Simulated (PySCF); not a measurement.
**TeC at other levels of theory**

What do other methods print for TeC?

The runs use PySCF 2.14.0; each script names its method and basis.

3 further runs of the same task are left out: 2 for a known fault of the program, 1 that didn't finish.

### 1 The system as given

TeC: 2 atoms, charge 0, spin multiplicity 1.

Bond lengths: Te1–C2 2.131 Å.

### 2 The base run

input.py reads:

```python
from pyscf import gto, scf
from pyscf.geomopt.geometric_solver import optimize

mol = gto.M(
    atom='Te 0 0 0; C 0 0 2.131',
    basis='lanl2dz',
    ecp={'Te': 'lanl2dz'},
    charge=0,
    spin=0,
    verbose=4,
)
mf = scf.RHF(mol)
mf.kernel()
mol_eq = optimize(mf, maxsteps=30)
print('optimised geometry (angstrom)')
print(mol_eq.tostring('raw'))
print('orbital energies (hartree):', mf.mo_energy[..., max(0, mol.nelec[1]-3):mol.nelec[0]+3].round(4))
```

Command:

```bash
OMP_NUM_THREADS=1 python input.py
```

What it wrote:

```text
PySCF version 2.14.0

[INPUT] verbose = 4
[INPUT] num. atoms = 2
[INPUT] num. electrons = 12
[INPUT] charge = 0
[INPUT] spin (= nelec alpha-beta = 2S) = 0
[INPUT] symmetry False subgroup None
[INPUT] Mole.unit = angstrom
[INPUT] Symbol           X                Y                Z      unit          X                Y                Z       unit  Magmom
[INPUT]  1 Te     0.000000000000   0.000000000000   0.000000000000 AA    0.000000000000   0.000000000000   0.000000000000 Bohr   0.0
[INPUT]  2 C      0.000000000000   0.000000000000   2.131000000000 AA    0.000000000000   0.000000000000   4.027006371448 Bohr   0.0

nuclear repulsion = 8.93964316899109
number of shells = 9
number of NR pGTOs = 37
number of NR cGTOs = 17
basis = lanl2dz
ecp = {'Te': 'lanl2dz'}

******** <class 'pyscf.scf.hf.RHF'> ********
method = RHF
initial guess = minao
damping factor = 0
level_shift factor = 0
DIIS = <class 'pyscf.scf.diis.CDIIS'>
diis_start_cycle = 1
diis_space = 8
diis_damp = 0
SCF conv_tol = 1e-09
SCF conv_tol_grad = None
SCF max_cycles = 50
direct_scf = True
direct_scf_tol = 1e-13
Set gradient conv threshold to 3.16228e-05
Initial guess from minao.
init E= -41.2570206057701
  HOMO = -0.117023704081591  LUMO = 0.0147207555941508  gap/eV = 3.58495
cycle= 1 E= -45.4619886615243  delta_E= -4.2  |g|= 0.411  |ddm|= 3.16
  HOMO = -0.366464685353675  LUMO = 0.0206031322721783  gap/eV = 10.53265
cycle= 2 E= -45.4481847596132  delta_E= 0.0138  |g|= 0.455  |ddm|= 0.818
  HOMO = -0.361868017310544  LUMO = -0.0338456174082625  gap/eV = 8.92594
cycle= 3 E= -45.5313639921295  delta_E= -0.0832  |g|= 0.0656  |ddm|= 0.566
  HOMO = -0.351817707185751  LUMO = -0.00815915625300634  gap/eV = 9.35143
cycle= 4 E= -45.5361470173726  delta_E= -0.00478  |g|= 0.0401  |ddm|= 0.131
  HOMO = -0.354653729831415  LUMO = -0.007473565737004  gap/eV = 9.44725
cycle= 5 E= -45.5392380271075  delta_E= -0.00309  |g|= 0.0177  |ddm|= 0.18
  HOMO = -0.351689605668308  LUMO = -0.00554129879659468  gap/eV = 9.41918
cycle= 6 E= -45.5399068081585  delta_E= -0.000669  |g|= 0.00324  |ddm|= 0.12
  HOMO = -0.351864170582843  LUMO = -0.00552399928963353  gap/eV = 9.42440
cycle= 7 E= -45.5399140585732  delta_E= -7.25e-06  |g|= 0.000556  |ddm|= 0.00855
  HOMO = -0.351910109266332  LUMO = -0.00546281816490456  gap/eV = 9.42731
cycle= 8 E= -45.5399143867263  delta_E= -3.28e-07  |g|= 7.34e-05  |ddm|= 0.0032
  HOMO = -0.351899306485341  LUMO = -0.00548839582534229  gap/eV = 9.42632
cycle= 9 E= -45.5399143942051  delta_E= -7.48e-09  |g|= 2.35e-05  |ddm|= 0.000433
  HOMO = -0.35189975169672  LUMO = -0.00548814779860369  gap/eV = 9.42634
cycle= 10 E= -45.5399143945285  delta_E= -3.23e-10  |g|= 1.63e-06  |ddm|= 8.69e-05
  HOMO = -0.351899368429396  LUMO = -0.00548765125152538  gap/eV = 9.42634
Extra cycle  E= -45.5399143945299  delta_E= -1.46e-12  |g|= 1.39e-06  |ddm|= 4.57e-06
converged SCF energy = -45.5399143945299
Create scanner for <class 'pyscf.grad.rhf.Gradients'>
Create scanner for <class 'pyscf.scf.hf.RHF'>
input.py

Current date and time:

#|     Arguments passed to driver run_optimizer():      |#
logIni                    <dir>
maxiter                   30
----------------------------------------------------------
Custom engine selected.
Bonds will be generated from interatomic distances less than 1.20 times sum of covalent radii
6 internal coordinates being used (instead of 6 Cartesians)
Internal coordinate system (atoms numbered from 1):
Distance 1-2
Translation-X 1-2
Translation-Y 1-2
Translation-Z 1-2
Rotation-A 1-2
Rotation-B 1-2
Rotation-C 1-2
> ===== Optimization Info: ====
> Job type: Energy minimization
> Maximum number of optimization cycles: 30
> Initial / maximum trust radius (Angstrom): 0.100 / 0.300
> Convergence Criteria:
> Will converge when all 5 criteria are reached:
>  |Delta-E| < 1.00e-06
>  RMS-Grad  < 3.00e-04
>  Max-Grad  < 4.50e-04
>  RMS-Disp  < 1.20e-03
>  Max-Disp  < 1.80e-03
> === End Optimization Info ===

Geometry optimization cycle 1
Cartesian coordinates (Angstrom)
 Atom        New coordinates             dX        dY        dZ
  Te   0.000000   0.000000   0.000000    0.000000  0.000000  0.000000
   C   0.000000   0.000000   2.131000    0.000000  0.000000  0.000000

WARN: Mole.unit (angstrom) is changed to Bohr

New geometry
   1 Te     0.000000000000   0.000000000000   0.000000000000 AA    0.000000000000   0.000000000000   0.000000000000 Bohr
   2 C      0.000000000000   0.000000000000   2.131000000000 AA    0.000000000000   0.000000000000   4.027006371448 Bohr

******** <class 'pyscf.scf.hf.RHF_Scanner'> ********
method = RHF_Scanner
initial guess = minao
damping factor = 0
level_shift factor = 0
DIIS = <class 'pyscf.scf.diis.CDIIS'>
diis_start_cycle = 1
diis_space = 8
diis_damp = 0
SCF conv_tol = 1e-09
SCF conv_tol_grad = None
SCF max_cycles = 50
direct_scf = True
direct_scf_tol = 1e-13
Set gradient conv threshold to 3.16228e-05
init E= -45.5399143945299
  HOMO = -0.351899298218157  LUMO = -0.00548813004010555  gap/eV = 9.42633
cycle= 1 E= -45.5399143945299  delta_E=    0  |g|= 1.77e-06  |ddm|= 3.09e-06
  HOMO = -0.351899368248612  LUMO = -0.00548755345031678  gap/eV = 9.42635
Extra cycle  E= -45.5399143945294  delta_E= 5.83e-13  |g|= 2.16e-06  |ddm|= 4.22e-06
converged SCF energy = -45.5399143945294

******** <class 'pyscf.grad.rhf.Gradients_Scanner'> for <class 'pyscf.scf.hf.RHF_Scanner'> ********
unit = Eh/Bohr
--------------- RHF_Scanner gradients ---------------
         x                y                z
0 Te     0.0000000000    -0.0000000000    -0.0817650921
1 C    -0.0000000000     0.0000000000     0.0817650921
----------------------------------------------
cycle 1: E = -45.5399143945  dE = -45.5399  norm(grad) = 0.115633
Step    0 : Gradient = 8.177e-02/8.177e-02 (rms/max) Energy = -45.5399143945
Hessian Eigenvalues: 5.00000e-02 5.00000e-02 5.00000e-02 ... 5.00000e-02 5.00000e-02 1.10312e-01

Geometry optimization cycle 2
Cartesian coordinates (Angstrom)
 Atom        New coordinates             dX        dY        dZ
  Te  -0.000000   0.000000   0.100000   -0.000000  0.000000  0.100000
   C   0.000000  -0.000000   2.031000    0.000000 -0.000000 -0.100000
New geometry
   1 Te    -0.000000000000   0.000000000000   0.100000000003 AA   -0.000000000000   0.000000000000   0.188972612463 Bohr
   2 C      0.000000000000  -0.000000000000   2.030999999997 AA    0.000000000000  -0.000000000000   3.838033758986 Bohr

******** <class 'pyscf.scf.hf.RHF_Scanner'> ********
method = RHF_Scanner
initial guess = minao
damping factor = 0
level_shift factor = 0
DIIS = <class 'pyscf.scf.diis.CDIIS'>
diis_start_cycle = 1
diis_space = 8
diis_damp = 0
SCF conv_tol = 1e-09
SCF conv_tol_grad = None
SCF max_cycles = 50
direct_scf = True
direct_scf_tol = 1e-13
Set gradient conv threshold to 3.16228e-05
init E= -45.6434763233015
  HOMO = -0.345158295880535  LUMO = 0.0380969080110693  gap/eV = 10.42891
cycle= 1 E= -45.5581489907632  delta_E= 0.0853  |g|= 0.0659  |ddm|= 0.207
  HOMO = -0.37586797975039  LUMO = 0.0218083705426964  gap/eV = 10.82132
cycle= 2 E= -45.5585162526416  delta_E= -0.000367  |g|= 0.0551  |ddm|= 0.154
  HOMO = -0.373848202575341  LUMO = 0.0133615373201711  gap/eV = 10.53651
cycle= 3 E= -45.5597467628831  delta_E= -0.00123  |g|= 0.0132  |ddm|= 0.0667
  HOMO = -0.371928936922706  LUMO = 0.0163001994315744  gap/eV = 10.56425
cycle= 4 E= -45.5598144154278  delta_E= -6.77e-05  |g|= 0.00356  |ddm|= 0.0203
  HOMO = -0.372417015505339  LUMO = 0.0161554752689326  gap/eV = 10.57360
cycle= 5 E= -45.5598267837976  delta_E= -1.24e-05  |g|= 0.000988  |ddm|= 0.0123
  HOMO = -0.372428631524882  LUMO = 0.0161095482358733  gap/eV = 10.57266
cycle= 6 E= -45.5598286455919  delta_E= -1.86e-06  |g|= 0.000132  |ddm|= 0.00574
  HOMO = -0.372431378412161  LUMO = 0.016107049274998  gap/eV = 10.57267
cycle= 7 E= -45.5598286735796  delta_E= -2.8e-08  |g|= 1.64e-05  |ddm|= 0.000751
  HOMO = -0.372429931321251  LUMO = 0.0161057092846445  gap/eV = 10.57259
cycle= 8 E= -45.559828673791  delta_E= -2.11e-10  |g|= 1.09e-06  |ddm|= 6.37e-05
  HOMO = -0.372430017394393  LUMO = 0.0161054064609646  gap/eV = 10.57259
Extra cycle  E= -45.5598286737913  delta_E= -3.27e-13  |g|= 8.34e-07  |ddm|= 1.84e-06
converged SCF energy = -45.5598286737913

******** <class 'pyscf.grad.rhf.Gradients_Scanner'> for <class 'pyscf.scf.hf.RHF_Scanner'> ********
unit = Eh/Bohr
--------------- RHF_Scanner gradients ---------------
         x                y                z
0 Te    -0.0000000000    -0.0000000000    -0.0114329952
1 C     0.0000000000     0.0000000000     0.0114329952
----------------------------------------------
cycle 2: E = -45.5598286738  dE = -0.0199143  norm(grad) = 0.0161687
Step    1 : Displace = 1.000e-01/1.000e-01 (rms/max) Trust = 1.000e-01 (=) Grad = 1.143e-02/1.143e-02 (rms/max) E (change) = -45.5598286738 (-1.991e-02) Quality = 0.865
Hessian Eigenvalues: 5.00000e-02 5.00000e-02 5.00000e-02 ... 5.00000e-02 5.00000e-02 1.86091e-01

Geometry optimization cycle 3
Cartesian coordinates (Angstrom)
 Atom        New coordinates             dX        dY        dZ
  Te   0.000000   0.000000   0.116256    0.000000  0.000000  0.016256
   C  -0.000000  -0.000000   2.014744   -0.000000 -0.000000 -0.016256
New geometry
   1 Te     0.000000000000   0.000000000000   0.116255729188 AA    0.000000000000   0.000000000000   0.219691488577 Bohr
   2 C     -0.000000000000  -0.000000000000   2.014744270812 AA   -0.000000000000  -0.000000000000   3.807314882871 Bohr

******** <class 'pyscf.scf.hf.RHF_Scanner'> ********
method = RHF_Scanner
initial guess = minao
damping factor = 0
level_shift factor = 0
DIIS = <class 'pyscf.scf.diis.CDIIS'>
diis_start_cycle = 1
diis_space = 8
diis_damp = 0
SCF conv_tol = 1e-09
SCF conv_tol_grad = None
SCF max_cycles = 50
direct_scf = True
direct_scf_tol = 1e-13
Set gradient conv threshold to 3.16228e-05
init E= -45.5753605578036
  HOMO = -0.371643323083616  LUMO = 0.0235344490029031  gap/eV = 10.75333
cycle= 1 E= -45.5598830821669  delta_E= 0.0155  |g|= 0.0132  |ddm|= 0.038
  HOMO = -0.376688033948807  LUMO = 0.021284635058764  gap/eV = 10.82939
cycle= 2 E= -45.5598864363108  delta_E= -3.35e-06  |g|= 0.0124  |ddm|= 0.0309
  HOMO = -0.376447422533995  LUMO = 0.0195558901074937  gap/eV = 10.77580
cycle= 3 E= -45.5599453318892  delta_E= -5.89e-05  |g|= 0.00183  |ddm|= 0.014
  HOMO = -0.376073109008803  LUMO = 0.0200503224074079  gap/eV = 10.77907
cycle= 4 E= -45.559946492353  delta_E= -1.16e-06  |g|= 0.000409  |ddm|= 0.00279
  HOMO = -0.376136479960211  LUMO = 0.0200313747856098  gap/eV = 10.78028
cycle= 5 E= -45.5599465979036  delta_E= -1.06e-07  |g|= 0.000104  |ddm|= 0.00111
  HOMO = -0.3761408321833  LUMO = 0.0200290817999346  gap/eV = 10.78033
cycle= 6 E= -45.5599466146066  delta_E= -1.67e-08  |g|= 2.45e-05  |ddm|= 0.000482
  HOMO = -0.376141479980398  LUMO = 0.0200283650951144  gap/eV = 10.78033
cycle= 7 E= -45.5599466155801  delta_E= -9.74e-10  |g|= 2.51e-06  |ddm|= 0.000141
  HOMO = -0.376141365624222  LUMO = 0.0200281423726575  gap/eV = 10.78032
Extra cycle  E= -45.5599466155856  delta_E= -5.51e-12  |g|= 1.28e-06  |ddm|= 7.72e-06
converged SCF energy = -45.5599466155856

******** <class 'pyscf.grad.rhf.Gradients_Scanner'> for <class 'pyscf.scf.hf.RHF_Scanner'> ********
unit = Eh/Bohr
--------------- RHF_Scanner gradients ---------------
         x                y                z
0 Te    -0.0000000000    -0.0000000000     0.0080707194
1 C     0.0000000000     0.0000000000    -0.0080707194
----------------------------------------------
cycle 3: E = -45.5599466156  dE = -0.000117942  norm(grad) = 0.0114137
Step    2 : Displace = 1.626e-02/1.626e-02 (rms/max) Trust = 1.414e-01 (+) Grad = 8.071e-03/8.071e-03 (rms/max) E (change) = -45.5599466156 (-1.179e-04) Quality = 0.336
Hessian Eigenvalues: 5.00000e-02 5.00000e-02 5.00000e-02 ... 5.00000e-02 5.00000e-02 3.17455e-01

Geometry optimization cycle 4
Cartesian coordinates (Angstrom)
 Atom        New coordinates             dX        dY        dZ
  Te   0.000000   0.000000   0.109529    0.000000  0.000000 -0.006727
   C  -0.000000  -0.000000   2.021471   -0.000000 -0.000000  0.006727
New geometry
   1 Te     0.000000000000   0.000000000000   0.109529039835 AA    0.000000000000   0.000000000000   0.206979887974 Bohr
   2 C     -0.000000000000  -0.000000000000   2.021470960165 AA   -0.000000000000  -0.000000000000   3.820026483474 Bohr

******** <class 'pyscf.scf.hf.RHF_Scanner'> ********
method = RHF_Scanner
initial guess = minao
damping factor = 0
level_shift factor = 0
DIIS = <class 'pyscf.scf.diis.CDIIS'>
diis_start_cycle = 1
diis_space = 8
diis_damp = 0
SCF conv_tol = 1e-09
SCF conv_tol_grad = None
SCF max_cycles = 50
direct_scf = True
direct_scf_tol = 1e-13
Set gradient conv threshold to 3.16228e-05
init E= -45.5535972394891
  HOMO = -0.376475154247914  LUMO = 0.0169399038880077  gap/eV = 10.70537
cycle= 1 E= -45.5600321394163  delta_E= -0.00643  |g|= 0.00561  |ddm|= 0.0159
  HOMO = -0.374358955736483  LUMO = 0.0178402490952646  gap/eV = 10.67228
cycle= 2 E= -45.5600321732572  delta_E= -3.38e-08  |g|= 0.00543  |ddm|= 0.0131
  HOMO = -0.374461765357933  LUMO = 0.018590095457324  gap/eV = 10.69549
cycle= 3 E= -45.5600434874061  delta_E= -1.13e-05  |g|= 0.000752  |ddm|= 0.00607
  HOMO = -0.374620683121577  LUMO = 0.0183843706446334  gap/eV = 10.69421
cycle= 4 E= -45.5600436833691  delta_E= -1.96e-07  |g|= 0.00017  |ddm|= 0.00115
  HOMO = -0.374594140476609  LUMO = 0.0183926809247816  gap/eV = 10.69372
cycle= 5 E= -45.5600437015093  delta_E= -1.81e-08  |g|= 4.37e-05  |ddm|= 0.000455
  HOMO = -0.374592214700431  LUMO = 0.0183936893699822  gap/eV = 10.69369
cycle= 6 E= -45.5600437045052  delta_E= -3e-09  |g|= 1.05e-05  |ddm|= 0.000203
  HOMO = -0.374591943702806  LUMO = 0.0183940716330309  gap/eV = 10.69369
cycle= 7 E= -45.5600437046889  delta_E= -1.84e-10  |g|= 1.06e-06  |ddm|= 6.12e-05
  HOMO = -0.374591989651264  LUMO = 0.0183941594106777  gap/eV = 10.69370
Extra cycle  E= -45.5600437046899  delta_E= -9.66e-13  |g|= 5.41e-07  |ddm|= 3.3e-06
converged SCF energy = -45.5600437046899

******** <class 'pyscf.grad.rhf.Gradients_Scanner'> for <class 'pyscf.scf.hf.RHF_Scanner'> ********
unit = Eh/Bohr
--------------- RHF_Scanner gradients ---------------
         x                y                z
0 Te     0.0000000000    -0.0000000000    -0.0003483709
1 C    -0.0000000000     0.0000000000     0.0003483709
----------------------------------------------
cycle 4: E = -45.5600437047  dE = -9.70891e-05  norm(grad) = 0.000492671
Step    3 : Displace = 6.727e-03/6.727e-03 (rms/max) Trust = 1.414e-01 (=) Grad = 3.484e-04/3.484e-04 (rms/max) E (change) = -45.5600437047 (-9.709e-05) Quality = 0.946
Hessian Eigenvalues: 5.00000e-02 5.00000e-02 5.00000e-02 ... 5.00000e-02 5.00000e-02 3.31158e-01

Geometry optimization cycle 5
Cartesian coordinates (Angstrom)
 Atom        New coordinates             dX        dY        dZ
  Te  -0.000000   0.000000   0.109807   -0.000000  0.000000  0.000278
   C   0.000000  -0.000000   2.021193    0.000000 -0.000000 -0.000278
New geometry
   1 Te    -0.000000000000   0.000000000000   0.109807381413 AA   -0.000000000000   0.000000000000   0.207505877325 Bohr
   2 C      0.000000000000  -0.000000000000   2.021192618587 AA    0.000000000000  -0.000000000000   3.819500494122 Bohr

******** <class 'pyscf.scf.hf.RHF_Scanner'> ********
method = RHF_Scanner
initial guess = minao
damping factor = 0
level_shift factor = 0
DIIS = <class 'pyscf.scf.diis.CDIIS'>
diis_start_cycle = 1
diis_space = 8
diis_damp = 0
SCF conv_tol = 1e-09
SCF conv_tol_grad = None
SCF max_cycles = 50
direct_scf = True
direct_scf_tol = 1e-13
Set gradient conv threshold to 3.16228e-05
init E= -45.5603090184119
  HOMO = -0.374577921861022  LUMO = 0.018521754859614  gap/eV = 10.69679
cycle= 1 E= -45.5600438739377  delta_E= 0.000265  |g|= 0.000229  |ddm|= 0.000654
  HOMO = -0.374665370806574  LUMO = 0.0184839356569027  gap/eV = 10.69814
cycle= 2 E= -45.5600438742374  delta_E= -3e-10  |g|= 0.00022  |ddm|= 0.000536
  HOMO = -0.374661050191031  LUMO = 0.0184533750510336  gap/eV = 10.69719
cycle= 3 E= -45.5600438928923  delta_E= -1.87e-08  |g|= 3.13e-05  |ddm|= 0.000247
  HOMO = -0.374654541202375  LUMO = 0.0184618811552566  gap/eV = 10.69724
cycle= 4 E= -45.5600438932308  delta_E= -3.39e-10  |g|= 7.04e-06  |ddm|= 4.75e-05
  HOMO = -0.374655475786197  LUMO = 0.0184623873160982  gap/eV = 10.69728
Extra cycle  E= -45.5600438932488  delta_E= -1.79e-11  |g|= 4.73e-06  |ddm|= 1.75e-05
converged SCF energy = -45.5600438932488

******** <class 'pyscf.grad.rhf.Gradients_Scanner'> for <class 'pyscf.scf.hf.RHF_Scanner'> ********
unit = Eh/Bohr
--------------- RHF_Scanner gradients ---------------
         x                y                z
0 Te    -0.0000000000     0.0000000000    -0.0000090919
1 C     0.0000000000    -0.0000000000     0.0000090919
----------------------------------------------
cycle 5: E = -45.5600438932  dE = -1.88559e-07  norm(grad) = 1.28579e-05
Step    4 : Displace = 2.783e-04/2.783e-04 (rms/max) Trust = 2.000e-01 (+) Grad = 9.092e-06/9.092e-06 (rms/max) E (change) = -45.5600438932 (-1.886e-07) Quality = 1.029
Hessian Eigenvalues: 5.00000e-02 5.00000e-02 5.00000e-02 ... 5.00000e-02 5.00000e-02 3.31158e-01
Converged! =D

    #| If this code has benefited your research, please support us by citing: |#
    #| Wang, L.-P.; Song, C.C. (2016) "Geometry optimization made simple with |#
    #| translation and rotation coordinates", J. Chem, Phys. 144, 214108.     |#
    #|                                     |#
optimised geometry (angstrom)
Te         -0.00000000        0.00000000        0.10980738
C           0.00000000       -0.00000000        2.02119262
orbital energies (hartree): [-0.4191 -0.3519 -0.3519 -0.0055 -0.0055  0.0925]
```

Wall time 2 s (1 thread of Intel Xeon 6975P-C, shared host); peak memory 0.13 GiB.

It gives: at the starting geometry E(SCF) = -45.539914 Eh, 10 cycles, optimised bond 1.911 Å in 5 steps; the optimisation lowers the energy by 0.548 eV.

Step by step:

```tsv
step	energy from step 1 (hartree)
1	0.000000
2	-0.019914
3	-0.020032
4	-0.020129
5	-0.020129
```

The bond:

```tsv
bond	before (Å)	after (Å)	change (Å)
Te1–C2	2.131	1.911	-0.220
```

[end of part 1 of 2]
